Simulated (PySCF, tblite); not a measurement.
# C₄H₁₀F₃GeN: geometry, infrared bands and NMR shifts

Aim: predict the infrared bands and NMR shifts of C₄H₁₀F₃GeN (`C[N]([GeH3])CCC(F)(F)F`).

Programs: tblite 0.8.0 and PySCF 2.14.0, with density-fitted response routines of our own. Each step states its level of theory. These are calculated values for one molecule in the gas phase, unless marked as measured. Atoms are numbered from 0 throughout.

**1. The molecule as given**

19 atoms, charge 0, multiplicity 1; geometry from: force field or distance geometry start.

Bonds of the start (Å): C0–N1 1.47, N1–Ge2 1.88, N1–C3 1.46, C3–C4 1.53, C4–C5 1.52, C5–F6 1.39, C5–F7 1.38, C5–F8 1.41, C0–H9 1.13, C0–H10 1.09, C0–H11 1.11, Ge2–H12 1.54, Ge2–H13 1.56, Ge2–H14 1.56, C3–H15 1.10, C3–H16 1.11, C4–H17 1.10, C4–H18 1.13.

**2. Geometry optimisation with GFN2-xTB**

The job: settings as JSON, then the geometry in Å.

```
{"job": {"kind": "relax", "xc": "GFN2-xTB", "basis": "xTB"}, "charge": 0, "multiplicity": 1}
C     -1.389700    -1.508200    -0.544000
N     -0.547500    -0.571300     0.215000
Ge    -1.745300     0.732900     0.840700
C      0.343800    -0.000100    -0.787900
C      1.368900     0.912700    -0.120100
C      2.189600     0.095800     0.860100
F      1.354100    -0.439600     1.831000
F      3.226500     0.846700     1.384200
F      2.747000    -0.994100     0.164600
H     -1.602500    -0.928800    -1.487800
H     -0.793700    -2.390300    -0.798100
H     -2.343200    -1.706000    -0.019600
H     -1.059000     2.062700     1.220100
H     -2.414500     0.172800     2.138000
H     -2.878800     0.919500    -0.216400
H      0.888400    -0.842600    -1.244100
H     -0.206500     0.602400    -1.539100
H      0.845900     1.733400     0.397400
H      2.006700     1.311300    -0.961400
```

Started as:

```console
OMP_NUM_THREADS=1 python probes_run.py task.json out
```

This one command runs all jobs of the session in turn.

Output:

```text
step      E/eV     max force
  0    -889.48022    2.315
  1    -889.77149    1.447
  2    -889.97896    0.979
  3    -890.02578    0.773
  4    -890.08588    0.754
  5    -890.11492    0.724
  6    -890.15615    0.461
  7    -890.18735    0.495
  8    -890.21281    0.452
  9    -890.22963    0.413
 10    -890.24536    0.320
 11    -890.25889    0.284
 12    -890.27270    0.388
 13    -890.28692    0.410
 14    -890.30024    0.256
 15    -890.31065    0.191
 16    -890.31785    0.174
 17    -890.32306    0.196
 18    -890.32732    0.155
 19    -890.33084    0.133
 20    -890.33380    0.131
 21    -890.33646    0.154
 22    -890.33884    0.133
 23    -890.34093    0.111
 24    -890.34282    0.095
 25    -890.34457    0.107
 26    -890.34618    0.100
 27    -890.34766    0.084
 28    -890.34913    0.094
 29    -890.35091    0.111
 30    -890.35325    0.119
 31    -890.35589    0.110
 32    -890.35828    0.093
 33    -890.36031    0.090
 34    -890.36246    0.144
 35    -890.36538    0.183
 36    -890.36897    0.156
 37    -890.37225    0.132
 38    -890.37456    0.122
 39    -890.37631    0.105
 40    -890.37800    0.108
 41    -890.37980    0.111
 42    -890.38176    0.120
 43    -890.38414    0.146
 44    -890.38741    0.197
 45    -890.39177    0.185
 46    -890.39661    0.184
 47    -890.40089    0.158
 48    -890.40423    0.126
 49    -890.40652    0.148
 50    -890.40853    0.129
 51    -890.41019    0.105
 52    -890.41224    0.103
 53    -890.41344    0.105
 54    -890.41506    0.071
 55    -890.41596    0.060
 56    -890.41666    0.056
 57    -890.41728    0.064
 58    -890.41788    0.059
 59    -890.41842    0.054
 60    -890.41899    0.050
 61    -890.41953    0.047
 62    -890.41999    0.056
 63    -890.42039    0.056
 64    -890.42089    0.054
 65    -890.42156    0.066
 66    -890.42228    0.065
 67    -890.42289    0.053
 68    -890.42339    0.052
 69    -890.42395    0.054
 70    -890.42462    0.052
 71    -890.42520    0.051
 72    -890.42558    0.046
 73    -890.42589    0.040
 74    -890.42625    0.045
 75    -890.42664    0.047
 76    -890.42696    0.043
 77    -890.42719    0.035
 78    -890.42743    0.032
 79    -890.42773    0.038
 80    -890.42802    0.037
 81    -890.42824    0.036
 82    -890.42844    0.037
 83    -890.42869    0.032
 84    -890.42894    0.033
 85    -890.42912    0.026
 86    -890.42922    0.026
 87    -890.42931    0.018
 88    -890.42940    0.022
 89    -890.42948    0.021
 90    -890.42954    0.017
 91    -890.42960    0.020
 92    -890.42968    0.021
 93    -890.42977    0.025
 94    -890.42985    0.024
 95    -890.42992    0.018
 96    -890.42997    0.018
 97    -890.43004    0.022
 98    -890.43013    0.032
 99    -890.43028    0.040
100    -890.43052    0.038
101    -890.43080    0.041
102    -890.43107    0.041
103    -890.43132    0.049
104    -890.43159    0.050
105    -890.43198    0.046
106    -890.43252    0.050
107    -890.43304    0.046
108    -890.43337    0.036
109    -890.43359    0.032
110    -890.43378    0.029
111    -890.43394    0.031
112    -890.43410    0.031
113    -890.43428    0.035
114    -890.43453    0.039
115    -890.43479    0.036
116    -890.43496    0.028
117    -890.43507    0.024
118    -890.43517    0.024
119    -890.43530    0.030
120    -890.43546    0.034
121    -890.43560    0.032
122    -890.43571    0.020
123    -890.43581    0.025
124    -890.43592    0.040
125    -890.43605    0.038
126    -890.43617    0.037
127    -890.43628    0.026
128    -890.43638    0.029
129    -890.43646    0.031
130    -890.43653    0.025
131    -890.43658    0.014
132    -890.43660    0.010
```

Relaxation path: (not every step is listed)

```csv
step,energy from step 0 (eV),largest force (eV/Å)
0,0.0000,2.3153
1,-0.2913,1.4471
2,-0.4987,0.9789
3,-0.5456,0.7734
4,-0.6057,0.7539
5,-0.6347,0.7244
6,-0.6759,0.4611
7,-0.7071,0.4951
8,-0.7326,0.4520
19,-0.8506,0.1333
30,-0.8730,0.1193
41,-0.8996,0.1111
52,-0.9320,0.1034
63,-0.9402,0.0565
74,-0.9460,0.0450
85,-0.9489,0.0262
96,-0.9497,0.0185
107,-0.9528,0.0463
118,-0.9549,0.0237
127,-0.9561,0.0264
128,-0.9562,0.0293
129,-0.9562,0.0310
130,-0.9563,0.0251
131,-0.9564,0.0142
132,-0.9564,0.0095
```

Distances of close pairs at the start and the end, largest changes first:

```csv
bond,before (Å),after (Å),change (Å)
Ge2–H13,1.563,1.490,-0.074
C5–F8,1.408,1.337,-0.071
Ge2–H12,1.544,1.492,-0.052
Ge2–H14,1.561,1.512,-0.049
C5–F6,1.388,1.345,-0.044
N1–Ge2,1.878,1.836,-0.042
C4–H18,1.128,1.091,-0.037
C5–F7,1.383,1.347,-0.037
```

The end geometry stands in the next job.

**3. Vibrational analysis with GFN2-xTB**

The job: settings as JSON, then the geometry in Å.

```
{"job": {"kind": "ir", "xc": "GFN2-xTB", "basis": "xTB"}, "charge": 0, "multiplicity": 1}
C     -1.441369    -1.490067    -0.710053
N     -0.664881    -0.422582    -0.116149
Ge    -1.627011     0.665651     1.006768
C      0.392853     0.022475    -0.992052
C      1.420186     0.893206    -0.271120
C      1.955738     0.219697     0.973622
F      1.057349     0.149981     1.971631
F      3.006576     0.893096     1.479433
F      2.382915    -1.027951     0.751383
H     -1.977290    -1.174108    -1.615403
H     -0.785732    -2.324137    -0.973193
H     -2.171075    -1.840420     0.019562
H     -0.849954     1.864747     1.435473
H     -1.980092    -0.212631     2.156855
H     -2.900986     1.151456     0.352776
H      0.902581    -0.872160    -1.374931
H      0.019049     0.582615    -1.865441
H      0.983327     1.844719     0.034136
H      2.268013     1.085662    -0.930874
```

Output:

```text
mode    cm-1     km/mol
  1      34.3      0.34
  2      52.7      1.19
  3      86.5      1.22
  4     147.3      0.75
  5     184.6      2.06
  6     192.4      3.11
  7     208.9      1.02
  8     239.8      5.36
  9     295.8      2.38
 10     306.0      3.22
 11     348.2      1.54
 12     442.7     14.72
 13     478.5      4.53
 14     492.7     46.64
 15     533.1     53.72
 16     551.4     91.31
 17     580.7     63.39
 18     620.5     64.96
 19     779.4    264.12
 20     786.8     21.47
 21     823.8    176.04
 22     860.3      8.54
 23     863.6    121.73
 24     961.5     36.46
 25     981.3     82.99
 26    1052.1    245.77
 27    1064.4     69.08
 28    1083.0     59.64
 29    1113.0     10.91
 30    1164.5    107.62
 31    1184.6    116.08
 32    1190.0    147.06
 33    1214.8     48.20
 34    1240.3      7.33
 35    1322.2     37.08
 36    1357.1     13.99
 37    1421.6      0.47
 38    1431.0     15.03
 39    1477.8      4.89
 40    1495.2      4.14
 41    1502.3      2.81
 42    1901.5    300.29
 43    2038.8    330.73
 44    2099.5    425.81
 45    2811.9     76.21
 46    2866.7     78.91
 47    2903.8     49.28
 48    2953.5     59.57
 49    2992.3     28.07
 50    2997.7      9.93
 51    2998.1     16.40
```

Which atoms move in the most intense modes:

```csv
cm⁻¹,km/mol,atoms
779,264.1,"H13 42 %, H12 38 %, H14 12 %"
824,176.0,"H13 44 %, H12 32 %, H14 21 %"
864,121.7,"H14 44 %, H12 37 %, H13 12 %"
1052,245.8,"C5 59 %, F7 17 %"
1190,147.1,"C5 34 %, H17 21 %, N1 14 %, C3 10 %"
1902,300.3,H14 93 %
2039,330.7,"H12 64 %, H13 29 %"
2100,425.8,"H13 68 %, H12 30 %"
```

**4. NMR shieldings: PBE0/pcSseg-1**

The job, as its differences from that of step 3:

```diff
@@ -1,2 +1,2 @@
-{"job": {"kind": "ir", "xc": "GFN2-xTB", "basis": "xTB"}, "charge": 0, "multiplicity": 1}
+{"job": {"kind": "nmr", "xc": "PBE0", "basis": "pcSseg-1"}, "charge": 0, "multiplicity": 1}
 C     -1.441369    -1.490067    -0.710053
```

With the program's defaults for keys left out, this is: GIAO PBE0/pcSseg-1 NMR shielding, non-relativistic, gas phase.

Output:

```text
coarse grid: 73880 points
cycle   1  E = -2588.4870765528  dE =  5.233e-01  |g| = 1.216e+00  |ddm| = 3.871e+00
cycle   2  E = -2588.3451709450  dE =  1.419e-01  |g| = 1.534e+00  |ddm| = 1.373e+00
cycle   3  E = -2588.6581146403  dE = -3.129e-01  |g| = 1.532e-01  |ddm| = 8.746e-01
cycle   4  E = -2588.6612721448  dE = -3.158e-03  |g| = 6.257e-02  |ddm| = 1.262e-01
cycle   5  E = -2588.6618248937  dE = -5.527e-04  |g| = 1.129e-02  |ddm| = 5.336e-02
cycle   6  E = -2588.6618477896  dE = -2.290e-05  |g| = 4.248e-03  |ddm| = 1.317e-02
cycle   7  E = -2588.6618510072  dE = -3.218e-06  |g| = 6.268e-04  |ddm| = 3.703e-03
final grid: 157400 points
cycle   8  E = -2588.6618615312  dE = -1.511e-07  |g| = 7.753e-04  |ddm| = 2.953e-03
cycle   9  E = -2588.6618614272  dE =  1.040e-07  |g| = 1.112e-03  |ddm| = 1.424e-03
cycle  10  E = -2588.6618616396  dE = -2.124e-07  |g| = 9.733e-05  |ddm| = 8.634e-04
cycle  11  E = -2588.6618616417  dE = -2.109e-09  |g| = 2.838e-05  |ddm| = 1.321e-04
cycle  12  E = -2588.6618616418  dE = -1.232e-10  |g| = 3.891e-06  |ddm| = 2.098e-05
converged SCF energy = -2588.6618616418

GIAO shielding tensors (ppm)
atom      isotropic    diamagn.    paramagn.     s11        s22        s33       span
  0 C      142.391     244.352    -101.960    115.436    125.920    185.818     70.382
  1 N      248.705     329.940     -81.235    204.031    257.790    284.296     80.264
  2 Ge    1485.441    2757.542   -1272.100   1350.589   1445.471   1660.263    309.674
  3 C      135.191     245.980    -110.789    115.209    120.343    170.022     54.813
  4 C      150.353     253.406    -103.053    134.028    149.071    167.960     33.932
  5 C       50.969     241.592    -190.624     46.703     49.449     56.754     10.051
  6 F      241.220     478.190    -236.970    164.345    246.240    313.074    148.730
  7 F      242.965     469.430    -226.465    150.810    235.083    343.002    192.192
  8 F      263.763     475.098    -211.335    171.918    277.984    341.388    169.470
  9 H       29.153      29.094       0.059     24.281     26.320     36.858     12.577
 10 H       29.075      30.073      -0.998     23.821     26.935     36.470     12.649
 11 H       28.918      29.997      -1.079     23.725     26.740     36.289     12.565
 12 H       27.196      30.694      -3.498     19.672     25.119     36.795     17.123
 13 H       27.670      30.410      -2.740     20.657     23.078     39.274     18.617
 14 H       27.566      29.712      -2.146     20.722     22.360     39.618     18.896
 15 H       28.708      32.120      -3.411     24.214     28.030     33.880      9.666
 16 H       28.710      31.217      -2.507     23.994     26.727     35.410     11.415
 17 H       29.145      31.922      -2.777     25.904     28.925     32.607      6.704
 18 H       29.570      29.204       0.367     25.089     27.960     35.662     10.573
```

It took 53 s on 1 thread of Arm Neoverse V2, shared host; peak memory 0.95 GiB.

Shifts follow as δ = σ(reference) − σ, with reference shieldings (ppm) from runs at the same level and on the same kind of geometry: 1H TMS 31.72, 13C TMS 186.9, 19F CFCl3 170.9, 15N NH3 267.7, 73Ge GeMe4 1331. The references are single molecules in the gas phase, so shifts against H2O, NH3, PH3, H3PO4 or CFCl3 are not on the usual liquid scales and can be off by tens of ppm. Atoms listed in one row are averaged.

```csv
atoms,environment,σ (ppm),δ (ppm)
C5,CF3 carbon,51.0,136.0
C3,sp3 CH2 bonded to N,135.2,51.7
C0,methyl carbon bonded to N,142.4,44.5
C4,sp3 CH2,150.4,36.6
"H12, H13, H14",hydrogen on a germanium bonded to N,27.48,4.24
"H15, H16",hydrogen on an sp3 CH2 bonded to N,28.71,3.01
"H9, H10, H11",hydrogen on a methyl carbon bonded to N,29.05,2.67
"H17, H18",hydrogen on an sp3 CH2,29.36,2.36
N1,"nitrogen bonded to 2 C, Ge",248.7,19.0
Ge2,"germanium bonded to N, 3 H",1485,-154
"F6, F7, F8",fluorine of a CF3 group,249.3,-78.4
```

The run also stored atomic charges by several schemes (e):

```csv
atoms,Mulliken,IAO,Hirshfeld,ESP fit
C0,-0.06,-0.30,-0.07,-0.56
N1,-0.88,-0.48,-0.18,-0.21
Ge2,0.44,0.60,0.33,0.37
C3,0.02,-0.14,-0.03,0.15
C4,-0.34,-0.31,-0.09,-0.46
C5,0.80,0.81,0.26,0.64
"F6, F7, F8",-0.27,-0.28,-0.09,-0.21
```

Mayer bond orders: C0–N1 0.97, N1–Ge2 0.79, N1–C3 0.96, C3–C4 1.04, C4–C5 1.02, C5–F6 0.98, C5–F7 0.99, C5–F8 1.00.

**5. Outcome**

```
                                                                 quantity                        value
                                strongest single infrared mode (GFN2-xTB)        2100 cm⁻¹, 426 km/mol
                                             zero-point energy (GFN2-xTB)                84.0 kcal/mol
                                   13C shifts against TMS (PBE0/pcSseg-1)  136.0, 51.7, 44.5, 36.6 ppm
   1H shifts against TMS (PBE0/pcSseg-1, means over atoms taken as alike)   4.24, 3.01, 2.67, 2.36 ppm
                                   15N shifts against NH3 (PBE0/pcSseg-1)                     19.0 ppm
                                73Ge shifts against GeMe4 (PBE0/pcSseg-1)                     -154 ppm
19F shifts against CFCl3 (PBE0/pcSseg-1, means over atoms taken as alike)                    -78.4 ppm
```

What this shows: Relaxing lowered the energy by 0.956 eV in 132 steps; the close pair that moved most is Ge2–H13, from 1.563 to 1.490 Å. No mode is imaginary among the 51: a minimum at this level. The strongest single mode, at 2100 cm⁻¹, moves mainly H13. Unscaled tight-binding wavenumbers are off by several per cent, some by more. Its intensities can rank the bands wrongly. At PBE0/pcSseg-1: Shielding is most anisotropic at Ge2 (span 310 ppm, paramagnetic term -1272 ppm). Spin-orbit coupling is left out, which matters for shieldings and couplings at and beside the heavy atoms.
